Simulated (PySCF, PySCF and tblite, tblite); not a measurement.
**C6H13B: a path driven as rotation about a bond, and NMR exchange**

How fast is rotation about a bond in C6H13B (`C=C(C)BC(C)C`), and when do the exchanging lines merge?

Computed with tblite 0.8.0 (tight binding) and PySCF 2.14.0 (DFT, with response routines of our own); each step states its level. Atoms count from 0 throughout.

### Step 1. The molecule as given

20 atoms, charge 0, multiplicity 1; geometry from: force field or distance geometry start.

Bonds of the start (Å): B3–C4 1.61, B3–H12 1.19, C0–C1 1.33, C0–H7 1.10, C0–H8 1.09, C1–B3 1.59, C1–C2 1.50, C2–H10 1.12, C2–H11 1.12, C2–H9 1.10, C4–C5 1.54, C4–C6 1.53, C4–H13 1.11, C5–H14 1.12, C5–H15 1.10, C5–H16 1.11, C6–H17 1.10, C6–H18 1.11, C6–H19 1.12.

### Step 2. GFN2-xTB relaxation, start minimum

What the job is given:

```
{"job": {"xc": "GFN2-xTB", "basis": "xTB", "kind": "relax"}, "charge": 0, "multiplicity": 1}
C     -2.510700     1.143400     0.782000
C     -1.592100     0.279100     0.361400
C     -1.998600    -0.980400    -0.351200
B     -0.058700     0.632700     0.579500
C      1.145700    -0.305300     0.070800
C      1.263200    -0.230400    -1.465400
C      2.467400     0.117300     0.717300
H     -2.241900     2.075200     1.290500
H     -3.570300     0.947500     0.622000
H     -1.295800    -1.805200    -0.170800
H     -2.069300    -0.774100    -1.445400
H     -3.008000    -1.324900    -0.002000
H      0.205300     1.592500     1.227500
H      0.943900    -1.354500     0.357000
H      1.466600     0.821200    -1.791200
H      0.335100    -0.585300    -1.938400
H      2.101300    -0.875700    -1.806600
H      2.730200     1.154600     0.451800
H      3.286900    -0.553400     0.393800
H      2.394800     0.036500     1.833300
```

Command:

```console
OMP_NUM_THREADS=1 python ens_run.py task.json out
```

One launch serves the whole session.

Log:

```text
step      E/eV     max force
  0    -562.04759    1.301
  1    -562.13624    0.790
  2    -562.16748    0.552
  3    -562.17973    0.244
  4    -562.18359    0.103
  5    -562.18436    0.092
  6    -562.18590    0.072
  7    -562.18661    0.059
  8    -562.18717    0.047
  9    -562.18749    0.046
 10    -562.18788    0.049
 11    -562.18834    0.053
 12    -562.18880    0.050
 13    -562.18919    0.046
 14    -562.18957    0.048
 15    -562.19005    0.064
 16    -562.19064    0.068
 17    -562.19121    0.058
 18    -562.19168    0.056
 19    -562.19211    0.051
 20    -562.19258    0.060
 21    -562.19299    0.045
 22    -562.19326    0.042
 23    -562.19347    0.038
 24    -562.19374    0.055
 25    -562.19413    0.066
 26    -562.19461    0.055
 27    -562.19514    0.069
 28    -562.19572    0.066
 29    -562.19639    0.074
 30    -562.19710    0.077
 31    -562.19767    0.043
 32    -562.19808    0.053
 33    -562.19844    0.053
 34    -562.19888    0.059
 35    -562.19938    0.051
 36    -562.19982    0.038
 37    -562.20015    0.047
 38    -562.20049    0.054
 39    -562.20095    0.059
 40    -562.20149    0.056
 41    -562.20202    0.060
 42    -562.20251    0.061
 43    -562.20296    0.099
 44    -562.20350    0.067
 45    -562.20410    0.053
 46    -562.20462    0.047
 47    -562.20503    0.050
 48    -562.20579    0.066
 49    -562.20675    0.096
 50    -562.20777    0.090
 51    -562.20864    0.069
 52    -562.20895    0.155
 53    -562.20987    0.063
 54    -562.21049    0.055
 55    -562.21169    0.065
 56    -562.21215    0.074
 57    -562.21282    0.065
 58    -562.21359    0.051
 59    -562.21422    0.053
 60    -562.21477    0.044
 61    -562.21521    0.047
 62    -562.21565    0.042
 63    -562.21611    0.045
 64    -562.21659    0.043
 65    -562.21698    0.034
 66    -562.21723    0.031
 67    -562.21739    0.020
 68    -562.21750    0.021
 69    -562.21758    0.017
 70    -562.21764    0.016
 71    -562.21770    0.016
 72    -562.21776    0.017
 73    -562.21783    0.022
 74    -562.21789    0.021
 75    -562.21795    0.020
 76    -562.21804    0.018
 77    -562.21816    0.028
 78    -562.21832    0.034
 79    -562.21846    0.026
 80    -562.21857    0.024
 81    -562.21867    0.025
 82    -562.21877    0.025
 83    -562.21885    0.025
 84    -562.21890    0.021
 85    -562.21895    0.022
 86    -562.21902    0.022
 87    -562.21913    0.036
 88    -562.21929    0.042
 89    -562.21944    0.029
 90    -562.21956    0.018
 91    -562.21965    0.020
 92    -562.21973    0.030
 93    -562.21983    0.030
 94    -562.21992    0.022
 95    -562.22001    0.024
 96    -562.22011    0.024
 97    -562.22022    0.031
 98    -562.22035    0.030
 99    -562.22048    0.023
100    -562.22061    0.027
101    -562.22077    0.028
102    -562.22098    0.033
103    -562.22120    0.026
104    -562.22139    0.028
105    -562.22154    0.028
106    -562.22168    0.028
107    -562.22180    0.025
108    -562.22188    0.017
109    -562.22195    0.020
110    -562.22203    0.025
111    -562.22215    0.033
112    -562.22229    0.034
113    -562.22239    0.022
114    -562.22246    0.016
115    -562.22252    0.019
116    -562.22257    0.021
117    -562.22262    0.016
118    -562.22265    0.010
119    -562.22267    0.011
120    -562.22270    0.011
121    -562.22272    0.012
122    -562.22274    0.009
123    -562.22276    0.009
124    -562.22277    0.011
125    -562.22279    0.012
126    -562.22282    0.013
127    -562.22284    0.013
128    -562.22289    0.015
129    -562.22294    0.017
130    -562.22301    0.025
131    -562.22309    0.026
132    -562.22317    0.024
133    -562.22325    0.023
134    -562.22333    0.023
135    -562.22340    0.020
136    -562.22346    0.020
137    -562.22352    0.021
138    -562.22359    0.023
139    -562.22368    0.020
140    -562.22378    0.024
141    -562.22389    0.021
142    -562.22399    0.023
143    -562.22407    0.017
144    -562.22412    0.013
145    -562.22414    0.011
146    -562.22416    0.013
147    -562.22418    0.013
148    -562.22421    0.009
149    -562.22423    0.010
150    -562.22424    0.010
151    -562.22426    0.011
152    -562.22428    0.013
153    -562.22431    0.016
154    -562.22434    0.015
155    -562.22437    0.012
156    -562.22440    0.013
157    -562.22445    0.018
158    -562.22453    0.027
159    -562.22464    0.030
160    -562.22475    0.024
161    -562.22483    0.021
162    -562.22490    0.018
163    -562.22495    0.015
164    -562.22499    0.014
165    -562.22503    0.013
166    -562.22507    0.014
167    -562.22510    0.019
168    -562.22514    0.014
169    -562.22517    0.010
170    -562.22519    0.011
171    -562.22520    0.012
172    -562.22521    0.010
173    -562.22522    0.006
174    -562.22522    0.004
175    -562.22523    0.003
176    -562.22523    0.002
```

Relaxing gained 0.178 eV and moved the atoms by 0.39 Å on average (rms).

### Step 3. Relaxed scan, rotation

What the job is given:

```
{"job": {"xc": "GFN2-xTB", "basis": "xTB", "coordinate": [["t", [4, 3, 1, 0], 0.25], ["t", [4, 3, 1, 2], 0.25], ["t", [12, 3, 1, 0], 0.25], ["t", [12, 3, 1, 2], 0.25]], "kind": "drive"}, "charge": 0, "multiplicity": 1}
C     -2.533963     1.152737     0.687385
C     -1.575536     0.271528     0.381537
C     -1.968672    -1.116984    -0.046638
B     -0.077255     0.681698     0.458236
C      1.088760    -0.268489    -0.048214
C      1.336056     0.057539    -1.533645
C      2.398796    -0.096804     0.727626
H     -2.298290     2.155918     1.001045
H     -3.586218     0.911129     0.633084
H     -1.553841    -1.850718     0.642993
H     -1.570649    -1.333191    -1.036514
H     -3.050130    -1.236622    -0.071693
H      0.192398     1.751517     0.854444
H      0.814046    -1.327521     0.002557
H      1.638581     1.096272    -1.648697
H      0.435552    -0.101037    -2.123177
H      2.126578    -0.576014    -1.933201
H      2.746751     0.932024     0.667945
H      3.176047    -0.745002     0.324052
H      2.255839    -0.347300     1.776736
```

Log:

```text
point  coordinate     E/eV
  0    -69.800     -562.21879
  1    -54.900     -562.20386
  2    -40.000     -562.18052
  3    -24.900     -562.15845
  4     -9.800     -562.15046
  5      5.300     -562.15374
  6     20.400     -562.16526
  7     35.200     -562.17135
  8     50.100     -562.16453
  9     65.000     -562.14157
 10     80.100     -562.11830
 11     95.200     -562.10984
```

The highest point is number 11, 2.5 kcal/mol above the first.

### Step 4. Nudged elastic band, leg 1

Changed since step 3:

```diff
@@ -1,2 +1,2 @@
-{"job": {"xc": "GFN2-xTB", "basis": "xTB", "coordinate": [["t", [4, 3, 1, 0], 0.25], ["t", [4, 3, 1, 2], 0.25], ["t", [12, 3, 1, 0], 0.25], ["t", [12, 3, 1, 2], 0.25]], "kind": "drive"}, "charge": 0, "multiplicity": 1}
+{"job": {"xc": "GFN2-xTB", "basis": "xTB", "kind": "neb"}, "charge": 0, "multiplicity": 1}
 C     -2.533963     1.152737     0.687385
```

Log:

```text
image   E - E0 / eV
  0       0.0000
  1       0.0191
  2       0.0426
  3       0.0724
  4       0.0776
  5       0.0611
  6       0.0506
```

The highest point is number 4, 1.8 kcal/mol above the first.

### Step 5. Saddle search, leg 1

What the job is given:

```
{"job": {"xc": "GFN2-xTB", "basis": "xTB", "kind": "saddle"}, "charge": 0, "multiplicity": 1}
C     -2.133814     1.236234    -0.098433
C     -1.505356     0.163789     0.362633
C     -2.193756    -1.181269     0.361799
B     -0.057037     0.086597     0.939180
C      1.164738    -0.233779    -0.012985
C      1.063811     0.347029    -1.428337
C      2.547977     0.064419     0.575221
H     -1.666083     2.206639    -0.115948
H     -3.146351     1.194807    -0.472336
H     -2.090476    -1.662607     1.333190
H     -1.727128    -1.830750    -0.378882
H     -3.250273    -1.081783     0.123218
H      0.097548     0.102610     2.101882
H      1.093433    -1.330072    -0.113513
H      1.198225     1.426218    -1.400727
H      0.089246     0.138748    -1.862057
H      1.830987    -0.072948    -2.077251
H      2.697773     1.138197     0.663477
H      3.334378    -0.335287    -0.063628
H      2.652161    -0.376792     1.563496
```

Log:

```text
step      E/eV     max force
  0    -562.14763   0.0317
  1    -562.15203   0.0627
  2    -562.15098   0.0258
  3    -562.15286   0.0262
  4    -562.15407   0.0536
  5    -562.15365   0.0202
  6    -562.15400   0.0105
  7    -562.15443   0.0149
  8    -562.15492   0.0120
  9    -562.15543   0.0293
 10    -562.15521   0.0050
 11    -562.15549   0.0032
lowest wavenumbers (cm-1): -48.4 36.8 120.2 139.8 199.3 201.2
```

Point group C1; 1 imaginary mode, 48i cm⁻¹, carried by C2, C0, B3, H12. Steps downhill from it reached both ends.

### Step 6. Nudged elastic band, leg 2

What the job is given:

```
{"job": {"xc": "GFN2-xTB", "basis": "xTB", "kind": "neb"}, "charge": 0, "multiplicity": 1}
C     -1.902027     1.082468    -0.282841
C     -1.485092    -0.037323     0.303629
C     -2.477095    -1.134779     0.599948
B     -0.027790    -0.278768     0.798382
C      1.246915    -0.253292    -0.140955
C      1.111989     0.484817    -1.475526
C      2.528066     0.204677     0.570004
H     -1.234641     1.901617    -0.488455
H     -2.937126     1.242514    -0.547475
H     -2.531401    -1.309032     1.673526
H     -2.158043    -2.065530     0.131971
H     -3.469406    -0.880603     0.232661
H      0.124084    -0.599259     1.918100
H      1.388742    -1.320336    -0.381815
H      1.059462     1.558349    -1.309631
H      0.212675     0.174800    -2.001298
H      1.972585     0.286788    -2.113374
H      2.451156     1.254994     0.843434
H      3.393721     0.086590    -0.080364
H      2.697071    -0.371248     1.476367
```

Log:

```text
image   E - E0 / eV
  0       0.0000
  1       0.0320
  2       0.0692
  3       0.0444
  4       0.0107
  5      -0.0179
  6      -0.0361
```

The highest point is number 2, 1.6 kcal/mol above the first.

### Step 7. Saddle search, leg 2

What the job is given:

```
{"job": {"xc": "GFN2-xTB", "basis": "xTB", "kind": "saddle"}, "charge": 0, "multiplicity": 1}
C     -1.850699     0.806828    -0.568774
C     -1.467235    -0.201565     0.219142
C     -2.521329    -0.866199     1.072036
B     -0.023649    -0.773887     0.350474
C      1.329778    -0.302606    -0.337136
C      1.283755     0.693522    -1.496964
C      2.295564     0.239445     0.734389
H     -1.176026     1.343571    -1.208859
H     -2.879854     1.137317    -0.601414
H     -2.276392    -0.741278     2.125966
H     -2.551580    -1.935209     0.867381
H     -3.507874    -0.444209     0.887377
H      0.095853    -1.703965     1.062671
H      1.795019    -1.220757    -0.725015
H      1.000425     1.684659    -1.148243
H      0.580745     0.366731    -2.259321
H      2.265227     0.778039    -1.963236
H      1.928534     1.186018     1.126826
H      3.279434     0.409447     0.299478
H      2.400304    -0.455901     1.563222
```

Log:

```text
step      E/eV     max force
  0    -562.10544   0.0567
  1    -562.11142   0.0510
  2    -562.11190   0.1042
  3    -562.11205   0.0185
  4    -562.11227   0.0181
  5    -562.11231   0.0047
  6    -562.11232   0.0000
lowest wavenumbers (cm-1): -62.3 36.9 144.4 197.7 218.4 258.1
```

Point group C1; 1 imaginary mode, 62i cm⁻¹, carried by C2, B3, C0, H12. It was not shown to link both ends.

### Step 8. Saddle search, leg 2

What the job is given:

```
{"job": {"xc": "GFN2-xTB", "basis": "xTB", "kind": "saddle"}, "charge": 0, "multiplicity": 1}
C     -1.853632     0.785445    -0.595796
C     -1.463158    -0.209681     0.206195
C     -2.495015    -0.839193     1.112287
B     -0.023461    -0.799864     0.306066
C      1.329899    -0.313013    -0.371040
C      1.299038     0.710246    -1.507145
C      2.248749     0.220316     0.746704
H     -1.188224     1.277494    -1.279888
H     -2.873286     1.147035    -0.599867
H     -2.207479    -0.711269     2.155466
H     -2.552647    -1.909264     0.917692
H     -3.481131    -0.401552     0.965387
H      0.103550    -1.724035     1.024211
H      1.825148    -1.211011    -0.767013
H      0.966891     1.680979    -1.146308
H      0.640737     0.382129    -2.307991
H      2.298045     0.841007    -1.922891
H      1.839329     1.141235     1.158408
H      3.240900     0.436293     0.352419
H      2.345746    -0.503297     1.553104
```

Log:

```text
step      E/eV     max force
  0    -562.10984   0.0289
  1    -562.11179   0.0319
  2    -562.11215   0.0326
  3    -562.11230   0.0094
  4    -562.11231   0.0201
  5    -562.11218   0.0289
  6    -562.11231   0.0057
  7    -562.11232   0.0017
lowest wavenumbers (cm-1): -62.2 37.2 145.0 197.8 218.4 258.1
```

Point group C1; 1 imaginary mode, 62i cm⁻¹, carried by C2, B3, C0, H12. It was not shown to link both ends.

### Step 9. Shieldings, start: PBE0/pcSseg-1

What the job is given:

```
{"job": {"kind": "nmr", "xc": "PBE0", "basis": "pcSseg-1", "pop": false}, "charge": 0, "multiplicity": 1}
C     -2.533963     1.152737     0.687385
C     -1.575536     0.271528     0.381537
C     -1.968672    -1.116984    -0.046638
B     -0.077255     0.681698     0.458236
C      1.088760    -0.268489    -0.048214
C      1.336056     0.057539    -1.533645
C      2.398796    -0.096804     0.727626
H     -2.298290     2.155918     1.001045
H     -3.586218     0.911129     0.633084
H     -1.553841    -1.850718     0.642993
H     -1.570649    -1.333191    -1.036514
H     -3.050130    -1.236622    -0.071693
H      0.192398     1.751517     0.854444
H      0.814046    -1.327521     0.002557
H      1.638581     1.096272    -1.648697
H      0.435552    -0.101037    -2.123177
H      2.126578    -0.576014    -1.933201
H      2.746751     0.932024     0.667945
H      3.176047    -0.745002     0.324052
H      2.255839    -0.347300     1.776736
```

Log:

```text
coarse grid: 15664 points
cycle   1  E = -260.8180704307  dE =  4.720e-01  |g| = 4.566e-01  |ddm| = 3.709e+00
cycle   2  E = -260.8070899691  dE =  1.098e-02  |g| = 5.113e-01  |ddm| = 9.131e-01
cycle   3  E = -260.8768444676  dE = -6.975e-02  |g| = 7.222e-02  |ddm| = 5.243e-01
cycle   4  E = -260.8778016546  dE = -9.572e-04  |g| = 3.786e-02  |ddm| = 8.274e-02
cycle   5  E = -260.8781610419  dE = -3.594e-04  |g| = 8.075e-03  |ddm| = 3.411e-02
cycle   6  E = -260.8781786856  dE = -1.764e-05  |g| = 1.859e-03  |ddm| = 9.379e-03
cycle   7  E = -260.8781795388  dE = -8.531e-07  |g| = 3.944e-04  |ddm| = 1.838e-03
final grid: 148296 points
cycle   8  E = -260.9197484896  dE = -4.988e-05  |g| = 9.250e-03  |ddm| = 3.161e-02
cycle   9  E = -260.9197436121  dE =  4.878e-06  |g| = 1.030e-02  |ddm| = 1.695e-02
cycle  10  E = -260.9197713678  dE = -2.776e-05  |g| = 5.960e-04  |ddm| = 8.860e-03
cycle  11  E = -260.9197714426  dE = -7.481e-08  |g| = 2.554e-04  |ddm| = 7.000e-04
cycle  12  E = -260.9197714565  dE = -1.391e-08  |g| = 1.039e-04  |ddm| = 2.562e-04
cycle  13  E = -260.9197714594  dE = -2.965e-09  |g| = 2.016e-05  |ddm| = 1.133e-04
cycle  14  E = -260.9197714595  dE = -9.823e-11  |g| = 5.638e-06  |ddm| = 2.145e-05
converged SCF energy = -260.9197714595

GIAO shielding tensors (ppm)
atom      isotropic    diamagn.    paramagn.     s11        s22        s33       span
  0 C       32.004     252.881    -220.876    -79.320     38.998    136.335    215.656
  1 C       27.023     260.374    -233.351    -92.690     -7.787    181.546    274.236
  2 C      160.778     248.133     -87.355    146.228    154.115    181.991     35.763
  3 B       23.267     193.121    -169.853    -40.354      5.705    104.452    144.806
  4 C      159.620     250.515     -90.896    147.141    159.024    172.694     25.554
  5 C      170.726     248.822     -78.095    155.298    167.143    189.738     34.441
  6 C      164.193     246.281     -82.088    148.278    159.268    185.033     36.755
  7 H       25.386      31.577      -6.191     22.018     24.769     29.371      7.354
  8 H       24.980      30.456      -5.477     21.311     24.868     28.759      7.448
  9 H       29.469      31.009      -1.540     25.509     29.028     33.869      8.361
 10 H       29.478      31.713      -2.235     25.112     29.983     33.338      8.227
 11 H       29.857      30.464      -0.606     26.164     28.727     34.682      8.518
 12 H       25.028      33.617      -8.589     19.023     26.918     29.142     10.119
 13 H       29.990      35.181      -5.191     25.124     29.313     35.534     10.410
 14 H       31.081      31.312      -0.231     27.321     28.858     37.063      9.742
 15 H       30.926      32.054      -1.128     25.384     29.949     37.446     12.062
 16 H       30.512      30.489       0.023     27.073     27.848     36.615      9.542
 17 H       30.559      30.263       0.296     27.068     28.363     36.246      9.178
 18 H       30.589      29.666       0.923     26.428     28.592     36.747     10.320
 19 H       30.390      30.208       0.182     26.064     27.935     37.169     11.105
```

It took 23 s on 1 thread of Arm Neoverse V1, shared host; peak memory 0.84 GiB.

This run: HOMO -7.75 eV, LUMO -1.58 eV; dipole 0.78 D.

(Continued in part 2 of 2.)
